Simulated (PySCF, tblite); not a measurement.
# C₅H₁₁GeNO₂: geometry, infrared bands and NMR shifts

Aim: predict the infrared bands and NMR shifts of C₅H₁₁GeNO₂ (`COC/C(C)=N\[C](=O)[GeH3]`).

Computed with tblite 0.8.0 and PySCF 2.14.0, with density-fitted response routines of our own, on a single molecule in the gas phase. Atoms count from 0, in the outputs and in this text.

### 1 The molecule as given

20 atoms, charge 0, multiplicity 1; geometry from: force field or distance geometry start.

Bonds of the start (Å): C0–O1 1.41, O1–C2 1.42, C2–C3 1.51, C3–C4 1.52, C3–N5 1.31, N5–C6 1.44, C6–O7 1.26, C6–Ge8 1.91, C0–H9 1.11, C0–H10 1.11, C0–H11 1.12, C2–H12 1.11, C2–H13 1.12, C4–H14 1.11, C4–H15 1.11, C4–H16 1.11, Ge8–H17 1.55, Ge8–H18 1.55, Ge8–H19 1.55.

### 2 Relaxing the molecule with GFN2-xTB

The job: settings as JSON, then the geometry in Å.

```
{"job": {"kind": "relax", "xc": "GFN2-xTB", "basis": "xTB"}, "charge": 0, "multiplicity": 1}
C      2.603900     1.088600    -1.039900
O      1.628300     0.137000    -0.671400
C      1.166800     0.425400     0.637800
C      0.065100    -0.541100     0.990100
C      0.288400    -1.531500     2.118600
N     -1.088100    -0.594000     0.377900
C     -1.563000     0.227500    -0.702300
O     -0.904900     1.213700    -1.129400
Ge    -3.281600    -0.154300    -1.446600
H      3.461900     1.083900    -0.341700
H      2.967400     0.834200    -2.052900
H      2.144700     2.105900    -1.091800
H      1.986600     0.356400     1.378200
H      0.753900     1.462100     0.699200
H     -0.468200    -1.355500     2.910600
H      0.178200    -2.562400     1.733200
H      1.301800    -1.427700     2.561200
H     -4.370500     0.630200    -0.666100
H     -3.307500     0.281400    -2.931100
H     -3.568400    -1.669000    -1.336600
```

Launch:

```bash
$ OMP_NUM_THREADS=1 python probes_run.py task.json out
```

One launch serves the whole session: the jobs run in the order shown.

The program printed:

```text
step      E/eV     max force
  0    -795.27324    4.550
  1    -795.47612    3.601
  2    -795.57917    0.570
  3    -795.60583    0.432
  4    -795.64032    0.515
  5    -795.65948    0.420
  6    -795.68051    0.236
  7    -795.68750    0.186
  8    -795.69271    0.171
  9    -795.69639    0.145
 10    -795.69922    0.133
 11    -795.70102    0.112
 12    -795.70285    0.109
 13    -795.70540    0.133
 14    -795.70909    0.137
 15    -795.71350    0.175
 16    -795.71796    0.197
 17    -795.72254    0.184
 18    -795.72778    0.189
 19    -795.73365    0.201
 20    -795.73926    0.204
 21    -795.74410    0.200
 22    -795.74863    0.176
 23    -795.75374    0.192
 24    -795.75861    0.416
 25    -795.75878    0.720
 26    -795.76644    0.119
 27    -795.76930    0.152
 28    -795.77508    0.164
 29    -795.77868    0.158
 30    -795.78586    0.210
 31    -795.79335    0.226
 32    -795.80278    0.220
 33    -795.81160    0.247
 34    -795.82115    0.318
 35    -795.83104    0.407
 36    -795.84166    0.379
 37    -795.85439    0.275
 38    -795.86981    0.299
 39    -795.88437    0.230
 40    -795.89220    0.762
 41    -795.89295    0.522
 42    -795.90666    0.235
 43    -795.91390    0.274
 44    -795.93425    0.314
 45    -795.94485    0.303
 46    -795.95621    0.246
 47    -795.96586    0.427
 48    -795.97541    0.441
 49    -795.98540    0.340
 50    -795.99359    0.310
 51    -796.00297    0.218
 52    -796.01303    0.394
 53    -796.02720    0.285
 54    -796.04310    0.318
 55    -796.05964    0.235
 56    -796.06922    0.375
 57    -796.08141    0.547
 58    -796.09178    0.299
 59    -796.10488    0.279
 60    -796.11067    0.151
 61    -796.11940    0.221
 62    -796.12944    0.222
 63    -796.14425    0.260
 64    -796.15471    0.434
 65    -796.14047    0.596
 66    -796.16705    0.413
 67    -796.17348    0.261
 68    -796.18531    0.260
 69    -796.19925    0.176
 70    -796.20550    0.170
 71    -796.21589    0.209
 72    -796.22368    0.238
 73    -796.23409    0.374
 74    -796.24541    0.320
 75    -796.25787    0.500
 76    -796.27175    0.387
 77    -796.28627    0.348
 78    -796.29916    0.283
 79    -796.31104    0.274
 80    -796.32257    0.273
 81    -796.33112    0.197
 82    -796.33644    0.194
 83    -796.34021    0.186
 84    -796.34453    0.142
 85    -796.35051    0.119
 86    -796.35347    0.123
 87    -796.35676    0.170
 88    -796.35968    0.123
 89    -796.36302    0.167
 90    -796.36586    0.100
 91    -796.36795    0.103
 92    -796.36982    0.097
 93    -796.37206    0.106
 94    -796.37463    0.094
 95    -796.37675    0.104
 96    -796.37834    0.093
 97    -796.37969    0.088
 98    -796.38111    0.072
 99    -796.38257    0.083
100    -796.38403    0.090
101    -796.38548    0.093
102    -796.38699    0.087
103    -796.38851    0.084
104    -796.39029    0.102
105    -796.39242    0.107
106    -796.39470    0.099
107    -796.39650    0.085
108    -796.39778    0.091
109    -796.39889    0.086
110    -796.40013    0.107
111    -796.40135    0.075
112    -796.40232    0.079
113    -796.40318    0.074
114    -796.40420    0.065
115    -796.40533    0.075
116    -796.40636    0.064
117    -796.40718    0.067
118    -796.40807    0.086
119    -796.40924    0.100
120    -796.41063    0.094
121    -796.41193    0.078
122    -796.41308    0.101
123    -796.41424    0.091
124    -796.41542    0.077
125    -796.41643    0.072
126    -796.41702    0.042
127    -796.41734    0.037
128    -796.41760    0.035
129    -796.41800    0.039
130    -796.41835    0.039
131    -796.41861    0.038
132    -796.41878    0.031
133    -796.41891    0.024
134    -796.41902    0.022
135    -796.41913    0.032
136    -796.41926    0.035
137    -796.41938    0.031
138    -796.41949    0.020
139    -796.41958    0.019
140    -796.41967    0.031
141    -796.41978    0.036
142    -796.41991    0.033
143    -796.42004    0.032
144    -796.42022    0.031
145    -796.42051    0.045
146    -796.42098    0.074
147    -796.42166    0.090
148    -796.42236    0.062
149    -796.42278    0.033
150    -796.42299    0.030
151    -796.42318    0.038
152    -796.42338    0.035
153    -796.42354    0.031
154    -796.42365    0.028
155    -796.42374    0.028
156    -796.42383    0.028
157    -796.42394    0.027
158    -796.42405    0.024
159    -796.42416    0.022
160    -796.42424    0.026
161    -796.42432    0.021
162    -796.42440    0.025
163    -796.42448    0.023
164    -796.42455    0.023
165    -796.42461    0.017
166    -796.42465    0.017
167    -796.42469    0.017
168    -796.42474    0.022
169    -796.42478    0.024
170    -796.42482    0.014
171    -796.42485    0.013
172    -796.42489    0.018
173    -796.42494    0.027
174    -796.42502    0.028
175    -796.42512    0.025
176    -796.42524    0.026
177    -796.42540    0.038
178    -796.42559    0.041
179    -796.42577    0.032
180    -796.42588    0.023
181    -796.42595    0.022
182    -796.42602    0.024
183    -796.42609    0.022
184    -796.42617    0.019
185    -796.42624    0.016
186    -796.42629    0.022
187    -796.42634    0.020
188    -796.42639    0.017
189    -796.42642    0.018
190    -796.42645    0.018
191    -796.42650    0.024
192    -796.42656    0.027
193    -796.42662    0.019
194    -796.42666    0.017
195    -796.42669    0.013
196    -796.42671    0.009
```

Along the way: (not every step is listed)

```tsv
step	energy from step 0 (eV)	largest force (eV/Å)
0	0.0000	4.5503
1	-0.2029	3.6008
2	-0.3059	0.5705
3	-0.3326	0.4325
4	-0.3671	0.5146
5	-0.3862	0.4202
6	-0.4073	0.2363
7	-0.4143	0.1864
8	-0.4195	0.1712
26	-0.4932	0.1186
44	-0.6610	0.3140
62	-0.8562	0.2219
80	-1.0493	0.2733
98	-1.1079	0.0716
116	-1.1331	0.0642
134	-1.1458	0.0223
152	-1.1501	0.0355
170	-1.1516	0.0140
188	-1.1531	0.0166
191	-1.1533	0.0238
192	-1.1533	0.0274
193	-1.1534	0.0189
194	-1.1534	0.0173
195	-1.1535	0.0126
196	-1.1535	0.0088
```

Close pairs (by a distance rule), those that changed most:

```tsv
bond	before (Å)	after (Å)	change (Å)
N5–C6	1.438	1.334	-0.103
C6–Ge8	1.911	2.008	+0.096
C6–O7	1.260	1.205	-0.055
Ge8–H18	1.547	1.495	-0.053
C3–N5	1.307	1.258	-0.048
Ge8–H17	1.553	1.506	-0.046
Ge8–H19	1.546	1.500	-0.045
C3–C4	1.518	1.491	-0.027
```

The end geometry stands in the next job.

### 3 Vibrational analysis with GFN2-xTB

The job: settings as JSON, then the geometry in Å.

```
{"job": {"kind": "ir", "xc": "GFN2-xTB", "basis": "xTB"}, "charge": 0, "multiplicity": 1}
C      1.694095     0.944371    -1.547508
O      0.739897     0.254324    -0.779196
C      1.111043     0.078729     0.566909
C     -0.121173    -0.326517     1.349871
C      0.041045    -1.325212     2.444742
N     -1.249938     0.155545     1.072621
C     -1.673633     0.904541     0.052748
O     -1.968866     2.072738     0.065561
Ge    -1.945621    -0.216348    -1.590602
H      2.645299     0.400005    -1.572759
H      1.287662     1.013738    -2.553647
H      1.864246     1.952018    -1.152122
H      1.890274    -0.692379     0.653395
H      1.505620     1.020547     0.983646
H     -0.895730    -1.441125     2.980496
H      0.336312    -2.287179     2.027796
H      0.819740    -1.003566     3.134357
H     -3.404178    -0.378000    -1.929524
H     -1.329258     0.470594    -2.766480
H     -1.351985    -1.586144    -1.443340
```

The program printed:

```text
mode    cm-1     km/mol
  1      37.7      2.22
  2      69.2      6.23
  3      82.4      0.40
  4      92.1      3.16
  5     116.8      0.45
  6     136.2      0.53
  7     175.9      0.06
  8     190.0      0.83
  9     231.4      5.58
 10     247.4      1.07
 11     308.3      3.68
 12     354.8      8.40
 13     388.2     16.76
 14     424.6     22.02
 15     435.0     15.67
 16     487.4     48.57
 17     562.7     21.20
 18     609.8      3.62
 19     673.6    126.75
 20     747.9    443.52
 21     831.1    134.59
 22     865.4     98.96
 23     873.5     27.07
 24     921.2      6.84
 25     958.6     15.28
 26    1001.3     30.93
 27    1027.8      8.26
 28    1118.8     88.29
 29    1133.0      4.14
 30    1146.2     22.25
 31    1163.0      5.05
 32    1190.8     19.35
 33    1216.2     48.92
 34    1317.8     12.26
 35    1381.9     27.71
 36    1403.3      0.38
 37    1450.8      4.10
 38    1456.0      9.31
 39    1459.9      9.59
 40    1464.2      4.48
 41    1479.1      3.50
 42    1720.2    133.27
 43    1773.5    392.84
 44    1916.8    150.11
 45    2011.0    505.36
 46    2056.9    471.10
 47    2837.1     31.82
 48    2880.6     38.98
 49    2916.8     42.28
 50    2934.2     42.98
 51    3008.2      9.61
 52    3023.7     13.70
 53    3038.0      7.59
 54    3070.6      7.73
```

Which atoms move in the most intense modes:

```tsv
cm⁻¹	km/mol	atoms
674	126.8	C6 37 %, N5 28 %, O7 11 %
748	443.5	H19 33 %, H18 29 %, H17 19 %
831	134.6	H19 57 %, H18 21 %, H17 20 %
1720	133.3	C6 30 %, C3 29 %, O7 22 %, N5 16 %
1774	392.8	C6 32 %, N5 29 %, C3 24 %, O7 14 %
1917	150.1	H17 54 %, H19 31 %, H18 14 %
2011	505.4	H19 47 %, H17 44 %
2057	471.1	H18 77 %, H19 20 %
```

### 4 Nuclear shieldings: PBE0/pcSseg-1

The job, as its differences from that of step 3:

```diff
@@ -1,2 +1,2 @@
-{"job": {"kind": "ir", "xc": "GFN2-xTB", "basis": "xTB"}, "charge": 0, "multiplicity": 1}
+{"job": {"kind": "nmr", "xc": "PBE0", "basis": "pcSseg-1"}, "charge": 0, "multiplicity": 1}
 C      1.694095     0.944371    -1.547508
```

With the program's defaults for keys left out, this is: GIAO PBE0/pcSseg-1 NMR shielding, non-relativistic, gas phase.

The program printed:

```text
coarse grid: 75992 points
cycle   1  E = -2478.1123342072  dE =  6.955e-01  |g| = 1.242e+00  |ddm| = 4.094e+00
cycle   2  E = -2477.3671222463  dE =  7.452e-01  |g| = 2.236e+00  |ddm| = 2.673e+00
cycle   3  E = -2478.2712079161  dE = -9.041e-01  |g| = 5.120e-01  |ddm| = 2.323e+00
cycle   4  E = -2478.3166668197  dE = -4.546e-02  |g| = 1.547e-01  |ddm| = 4.708e-01
cycle   5  E = -2478.3195447227  dE = -2.878e-03  |g| = 8.067e-02  |ddm| = 1.559e-01
cycle   6  E = -2478.3207859874  dE = -1.241e-03  |g| = 2.048e-02  |ddm| = 7.223e-02
cycle   7  E = -2478.3208691344  dE = -8.315e-05  |g| = 6.906e-03  |ddm| = 2.007e-02
cycle   8  E = -2478.3208784058  dE = -9.271e-06  |g| = 1.723e-03  |ddm| = 5.652e-03
final grid: 161584 points
cycle   9  E = -2478.3209601076  dE =  8.171e-07  |g| = 2.902e-03  |ddm| = 4.615e-03
cycle  10  E = -2478.3209559420  dE =  4.166e-06  |g| = 5.568e-03  |ddm| = 6.223e-03
cycle  11  E = -2478.3209615608  dE = -5.619e-06  |g| = 6.637e-04  |ddm| = 4.211e-03
cycle  12  E = -2478.3209616354  dE = -7.457e-08  |g| = 7.378e-05  |ddm| = 4.908e-04
cycle  13  E = -2478.3209616364  dE = -1.040e-09  |g| = 2.367e-05  |ddm| = 7.127e-05
cycle  14  E = -2478.3209616366  dE = -1.237e-10  |g| = 7.104e-06  |ddm| = 2.897e-05
converged SCF energy = -2478.3209616366

GIAO shielding tensors (ppm)
atom      isotropic    diamagn.    paramagn.     s11        s22        s33       span
  0 C      127.658     244.055    -116.398     94.770    104.689    183.514     88.744
  1 O      316.151     403.394     -87.243    295.157    302.770    350.527     55.370
  2 C      111.693     250.655    -138.961     86.631     91.075    157.374     70.742
  3 C       31.163     259.741    -228.578    -27.304     -4.017    124.810    152.114
  4 C      160.639     248.545     -87.906    142.570    150.820    188.528     45.959
  5 N     -116.848     337.504    -454.352   -298.669   -144.551     92.677    391.346
  6 C        4.067     251.367    -247.300    -83.762     17.850     78.113    161.875
  7 O     -170.710     400.135    -570.845   -609.710   -225.868    323.449    933.158
  8 Ge    1560.079    2757.406   -1197.326   1451.733   1552.399   1676.106    224.373
  9 H       28.359      29.107      -0.748     24.396     25.594     35.086     10.690
 10 H       27.601      30.296      -2.695     22.875     26.403     33.524     10.648
 11 H       28.518      29.936      -1.417     24.480     26.203     34.872     10.392
 12 H       27.808      32.660      -4.852     24.010     26.519     32.895      8.885
 13 H       27.760      32.438      -4.678     25.139     26.455     31.686      6.548
 14 H       29.556      28.233       1.323     25.597     27.855     35.216      9.618
 15 H       29.613      29.362       0.251     26.287     28.254     34.299      8.012
 16 H       29.772      28.207       1.565     26.215     28.330     34.770      8.555
 17 H       27.654      29.213      -1.558     21.617     22.123     39.223     17.606
 18 H       27.988      31.448      -3.460     21.679     24.806     37.480     15.801
 19 H       28.099      31.319      -3.220     21.631     25.086     37.579     15.948
```

Run time: 92 s. Hardware: 1 thread of Arm Neoverse N1, shared host; peak memory 1 GiB.

Shifts follow as δ = σ(reference) − σ, with reference shieldings (ppm) from runs at the same level and on the same kind of geometry: ¹H TMS 31.72, ¹³C TMS 186.9, ¹⁵N NH3 267.7, ¹⁷O H2O 336.1, ⁷³Ge GeMe4 1331. The references are single molecules in the gas phase, so shifts against H2O, NH3, PH3, H3PO4 or CFCl3 are not on the usual liquid scales and can be off by tens of ppm. Atoms listed in one row are averaged.

```tsv
atoms	environment	σ (ppm)	δ (ppm)
C6	carbonyl carbon	4.1	182.9
C3	C=N carbon	31.2	155.8
C2	sp3 CH2 bonded to O	111.7	75.2
C0	methyl carbon bonded to O	127.7	59.3
C4	methyl carbon	160.6	26.3
H12, H13	hydrogen on an sp3 CH2 bonded to O	27.78	3.93
H17, H18, H19	hydrogen on a germanium bonded to C	27.91	3.80
H9, H10, H11	hydrogen on a methyl carbon bonded to O	28.16	3.56
H14, H15, H16	hydrogen on a methyl carbon	29.65	2.07
O7	amide-type carbonyl oxygen	-170.7	506.8
O1	ether oxygen	316.2	19.9
N5	imine nitrogen	-116.8	384.6
Ge8	germanium bonded to C, 3 H	1560	-229
```

The run also stored atomic charges by several schemes (e):

```tsv
atoms	Mulliken	IAO	Hirshfeld	ESP fit
C0	-0.01	-0.20	-0.03	-0.31
O1	-0.55	-0.37	-0.10	-0.14
C2	0.14	-0.09	0.01	-0.23
C3	-0.05	0.20	0.12	0.60
C4	-0.18	-0.44	-0.11	-0.59
N5	-0.37	-0.24	-0.12	-0.56
C6	0.21	0.25	0.09	0.63
O7	-0.39	-0.44	-0.28	-0.50
Ge8	0.26	0.43	0.26	0.01
```

Mayer bond orders: C0–O1 0.91, O1–C2 0.92, C2–C3 0.96, C3–C4 1.05, C3–N5 1.89, N5–C6 1.06, C6–O7 1.93, C6–Ge8 0.80.

### 5 Outcome

| quantity | value |
| --- | --- |
| strongest single infrared mode (GFN2-xTB) | 2011 cm⁻¹, 505 km/mol |
| zero-point energy (GFN2-xTB) | 92.1 kcal/mol |
| ¹³C shifts against TMS (PBE0/pcSseg-1) | 182.9, 155.8, 75.2, 59.3, 26.3 ppm |
| ¹H shifts against TMS (PBE0/pcSseg-1, means over atoms taken as alike) | 3.93, 3.80, 3.56, 2.07 ppm |
| ¹⁷O shifts against H2O (PBE0/pcSseg-1) | 506.8, 19.9 ppm |
| ¹⁵N shifts against NH3 (PBE0/pcSseg-1) | 384.6 ppm |
| ⁷³Ge shifts against GeMe4 (PBE0/pcSseg-1) | -229 ppm |

Relaxing lowered the energy by 1.153 eV in 196 steps; the close pair that moved most is N5–C6, from 1.438 to 1.334 Å. All 54 modes are real, so the xTB geometry is a minimum. The strongest single mode, at 2011 cm⁻¹, moves mainly H19 and H17. Unscaled tight-binding wavenumbers are off by several per cent, some by more. Its intensities can rank the bands wrongly. H12, H13 (mean) (hydrogen on an sp3 CH2 bonded to O) lies farthest downfield among hydrogen, at 3.93 ppm; its carbon carries O, which withdraws density. At PBE0/pcSseg-1: The widest tensor belongs to O7: span 933 ppm, with a paramagnetic part of -571 ppm. Spin-orbit coupling is left out, which matters for shieldings and couplings at and beside the heavy atoms.
